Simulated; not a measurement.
# triplet GeH2O at 6 levels

Wanted: a comparison of 6 runs (U-r2SCAN/STO-3G, U-r2SCAN0/STO-3G, U-wB97M-V/STO-3G, UCAM-B3LYP/STO-3G, UMP2/STO-3G, FCI/STO-3G) of triplet GeH2O. 

Program for the calculation: unnamed code.

51 further runs of the same task are left out: 3 that didn't finish, 48 set aside as unsound or not needed.

## (1) The system as given

The species is GeH2O (4 atoms), meant as a triplet with charge 0. As SMILES of the parent species, `[O]=[GeH2]`. Geometry: a GFN2-xTB relaxation, a rough one for these elements and not checked as a minimum. That shape belongs to the parent species and isn't relaxed for this state.

Bond lengths: O1–Ge2 1.574 Å, Ge2–H3 1.525 Å, Ge2–H4 1.525 Å. Angles: O1–Ge2–H3 124.2°, O1–Ge2–H4 124.2°, H3–Ge2–H4 111.5°.

## (2) A single-point energy at U-r2SCAN/STO-3G (run 1)

Contents of molecule.yaml:

```yaml
crystal:
  periodic: [false, false, false]
  atoms:
    - {symbol: O, position_ang: [-0.057340, -0.939430, 1.305970]}
    - {symbol: Ge, position_ang: [-0.001210, -0.020580, 0.028630]}
    - {symbol: H, position_ang: [-1.112200, 0.070350, -1.011580]}
    - {symbol: H, position_ang: [1.170750, 0.889670, -0.323020]}
basis:
  gaussian:
    orbitals: STO-3G
total_charge: 0
magnetization:
  spin_polarized: true
  initial_magnetization: 2
hamiltonian:
  xc: {name: r2SCAN}
accuracy: high
```

Command:

```sh
$ dft run molecule.yaml --threads 1 --pin off --max-ram 2610MiB --events-out events.jsonl --progress --plain --runs-dir runs
```

Log:

```text
Warning: RAYON_NUM_THREADS=1 ignored (pool sized by the plan → 1); use --threads N
Functional definition: r2SCAN
  name "r2SCAN"
  parameter k0 = 0.174
  parameter k1 = 0.065
  parameter a1 = 4.9479
  exchange = r2scan_x(k0 = k0, k1 = k1, a1 = a1)
  correlation = r2scan_c
361 factors; integrals over basis functions are off by at most 2.1e-8 eV
mean field evaluation 1: about -57806.3374 eV, gradient 1.5e2 eV
mean field evaluation 2: about -57741.2890 eV, gradient 1.1e2 eV
mean field evaluation 4: about -57880.4269 eV, gradient 6.9e1 eV
mean field evaluation 8: about -57908.1107 eV, gradient 3.1e1 eV
mean field evaluation 16: about -57915.4880 eV, gradient 5.3e-4 eV
mean field -57915.48801988 eV, -2128.3549282027 hartree, gradient 2.6e-8 eV, S^2 2.002756; 2 other end points of the search recorded, 0 dependent functions left out
reference -57915.48802053 eV, -2128.3549282267 hartree; 22, 20 occupied and 3, 5 virtual orbitals, 361 factors
Total energy: -57915.48802053 eV, -2128.3549282267 hartree
```

Run time: 6.3 s. Hardware: 1 thread of Arm Neoverse V1, shared host; peak memory 0.21 GiB.

## (3) A single-point energy at U-r2SCAN0/STO-3G (run 2)

Contents of in.yaml:

```yaml
crystal:
  periodic: [false, false, false]
  atoms:
    - {symbol: O, position_ang: [-0.057340, -0.939430, 1.305970]}
    - {symbol: Ge, position_ang: [-0.001210, -0.020580, 0.028630]}
    - {symbol: H, position_ang: [-1.112200, 0.070350, -1.011580]}
    - {symbol: H, position_ang: [1.170750, 0.889670, -0.323020]}
basis:
  gaussian:
    orbitals: STO-3G
magnetization:
  spin_polarized: true
  initial_magnetization: 2
hamiltonian:
  xc: {name: r2SCAN0}
accuracy: high
```

Command:

```sh
$ dft run in.yaml --threads 1 --pin off --max-ram 2610MiB --events-out events.jsonl --progress --plain --runs-dir runs
```

Log:

```text
Warning: RAYON_NUM_THREADS=1 ignored (pool sized by the plan → 1); use --threads N
Functional definition: r2SCAN0
  name "r2SCAN0"
  parameter a = 0.25
  parameter k0 = 0.174
  parameter k1 = 0.065
  parameter a1 = 4.9479
  exchange = (1 - a)*r2scan_x(k0 = k0, k1 = k1, a1 = a1) + a*exact_x
  correlation = r2scan_c
361 factors; integrals over basis functions are off by at most 2.1e-8 eV
mean field evaluation 1: about -57897.8507 eV, gradient 5.4e1 eV
mean field evaluation 2: about -57836.0785 eV, gradient 9.9e1 eV
mean field evaluation 4: about -57915.4548 eV, gradient 9.3e0 eV
mean field evaluation 8: about -57916.1151 eV, gradient 1.7e-1 eV
mean field evaluation 16: about -57916.1158 eV, gradient 2.2e-4 eV
mean field -57916.11581468 eV, -2128.3779992361 hartree, gradient 6.3e-8 eV, S^2 2.003705; 2 other end points of the search recorded, 0 dependent functions left out
reference -57916.11581518 eV, -2128.3779992546 hartree; 22, 20 occupied and 3, 5 virtual orbitals, 361 factors
Total energy: -57916.11581518 eV, -2128.3779992546 hartree
```

Run time: 6.9 s. Hardware: 1 thread of Arm Neoverse V1, shared host; peak memory 0.21 GiB.

## (4) The energy at U-wB97M-V/STO-3G (run 3)

in.yaml, as its differences from that of step 3:

```diff
@@ -14,3 +14,3 @@
 hamiltonian:
-  xc: {name: r2SCAN0}
+  xc: {name: wB97M-V}
 accuracy: high
```

Command:

```sh
$ dft run in.yaml --threads 1 --pin off --max-ram 2610MiB --events-out events.jsonl --progress --plain --runs-dir runs
```

Log:

```text
Warning: RAYON_NUM_THREADS=1 ignored (pool sized by the plan → 1); use --threads N
Functional definition: wB97M-V
  name "wB97M-V"
  parameter omega = 0.3/bohr
  parameter cx = 0.15
  parameter cx01 = 1.007
  parameter cx10 = 0.259
  parameter css00 = 0.443
  parameter css04 = -1.437
  parameter css10 = -4.535
  parameter css20 = -3.390
  parameter css43 = 4.278
  parameter cos00 = 1.000
  parameter cos10 = 1.358
  parameter cos20 = 2.924
  parameter cos21 = -8.812
  parameter cos60 = -1.390
  parameter cos61 = 9.142
  parameter b = 6.0
  parameter c = 0.01
  gx(w, u) = 1 - cx + cx01*u + cx10*w
  gss(w, u) = css00 + css04*u^4 + css10*w + css20*w^2 + css43*w^4*u^3
  gos(w, u) = cos00 + cos10*w + (cos20 + cos21*u)*w^2 + (cos60 + cos61*u)*w^6
  exchange = spin_sum(e_x_unif_sr(omega)*gx(b97_w, b97_u_x)) + cx*exact_x_sr(omega) + exact_x_lr(omega)
  correlation = spin_sum(e_c_pw_mod_same_spin*gss(b97_w, b97_u_same))
      + integral(e_c_pw_mod_opposite_spin*gos(b97_w_opposite, b97_u_opposite)) + vv10(b, c)
361 factors; integrals over basis functions are off by at most 2.1e-8 eV
114 factors; integrals over basis functions are off by at most 1.1e-9 eV
mean field evaluation 1: about -57903.4103 eV, gradient 4.2e1 eV
mean field evaluation 2: about -57896.8294 eV, gradient 5.3e1 eV
mean field evaluation 4: about -57915.5112 eV, gradient 3.5e0 eV
mean field evaluation 8: about -57915.6647 eV, gradient 1.1e-1 eV
mean field evaluation 16: about -57915.6650 eV, gradient 3.4e-4 eV
mean field evaluation 32: about -57914.9769 eV, gradient 2.6e0 eV
mean field -57915.66495875 eV, -2128.3614305865 hartree, gradient 4.3e-8 eV, S^2 2.002359; 2 other end points of the search recorded, 0 dependent functions left out
reference -57915.66496078 eV, -2128.3614306611 hartree; 22, 20 occupied and 3, 5 virtual orbitals, 361 factors
Total energy: -57915.66496078 eV, -2128.3614306611 hartree
```

Wall time 28 s (1 thread of Arm Neoverse V1, shared host); peak memory 0.46 GiB.

Runs 4 to 5 aren't shown in full; the table further down has their settings and results.

## (5) The energy at FCI/STO-3G (run 6)

in.yaml, as its differences from that of step 4:

```diff
@@ -8,9 +8,5 @@
 basis:
-  gaussian:
-    orbitals: STO-3G
-magnetization:
-  spin_polarized: true
-  initial_magnetization: 2
-hamiltonian:
-  xc: {name: wB97M-V}
+  gaussian: {orbitals: STO-3G}
+magnetization: {spin_polarized: true, initial_magnetization: 2}
+correlation: {method: fci, frozen_orbitals: {Ge: 9, H: 0, O: 1}}
 accuracy: high
```

Command:

```sh
$ dft run in.yaml --threads 1 --pin off --max-ram 2610MiB --events-out events.jsonl --progress --plain --runs-dir runs
```

Log:

```text
Warning: RAYON_NUM_THREADS=1 ignored (pool sized by the plan → 1); use --threads N
Functional definition: HF
  name "HF"
  exchange = exact_x
  correlation = 0
361 factors; integrals over basis functions are off by at most 2.1e-8 eV
mean field evaluation 1: about -57866.2073 eV, gradient 1.3e1 eV
mean field evaluation 2: about -57866.2615 eV, gradient 1.3e1 eV
mean field evaluation 4: about -57868.6399 eV, gradient 2.4e0 eV
mean field evaluation 8: about -57868.7893 eV, gradient 2.9e-4 eV
mean field evaluation 16: about -57868.4945 eV, gradient 1.5e0 eV
mean field evaluation 32: about -57868.2457 eV, gradient 3.8e-1 eV
mean field -57868.78803965 eV, -2126.6387355838 hartree, gradient 2.2e-8 eV, S^2 2.009253; 5 other end points of the search recorded, 0 dependent functions left out
10 core orbitals not correlated: weight in the atoms' cores, before any rotation towards them, 1.000 or more for the frozen orbitals, at most 0.000 for the correlated occupied ones
reference -57868.71983547 eV, -2126.6362291264 hartree; 12, 10 occupied and 3, 5 virtual orbitals, 361 factors
state -57870.79407150 eV, -2126.7124558945 hartree
Total energy: -57870.79407150 eV, -2126.7124558945 hartree
```

Wall time 9.6 s (1 thread of Arm Neoverse V1, shared host); peak memory 0.2 GiB.

## (6) Overview of the runs

```
run              level  frozen core orbitals   energy (Eh)   ⟨S²⟩  wall time
  1    U-r2SCAN/STO-3G                     –  -2128.354928  2.003      6.3 s
  2   U-r2SCAN0/STO-3G                     –  -2128.377999  2.004      6.9 s
  3   U-wB97M-V/STO-3G                     –  -2128.361431  2.002       28 s
  4  UCAM-B3LYP/STO-3G                     –  -2128.307451  2.003      2.8 s
  5        UMP2/STO-3G                    10  -2126.686157  2.009      0.4 s
  6         FCI/STO-3G                    10  -2126.712456      –      9.6 s
```

## (7) Outcome

| quantity | value |
| --- | --- |
| run 6: total energy | -2126.71246 Eh |
| run 6: correlation energy (10 core orbitals frozen) | -76.2 mEh |

**Reading.** Against full CI in this basis: UMP2 +26.3 mEh. Totals of different functionals can't be ranked against each other. In runs 1, 2, 3, 4, 5, 6 the basis is minimal, so the values are rough. All runs together took 54 s, the longest 28 s.
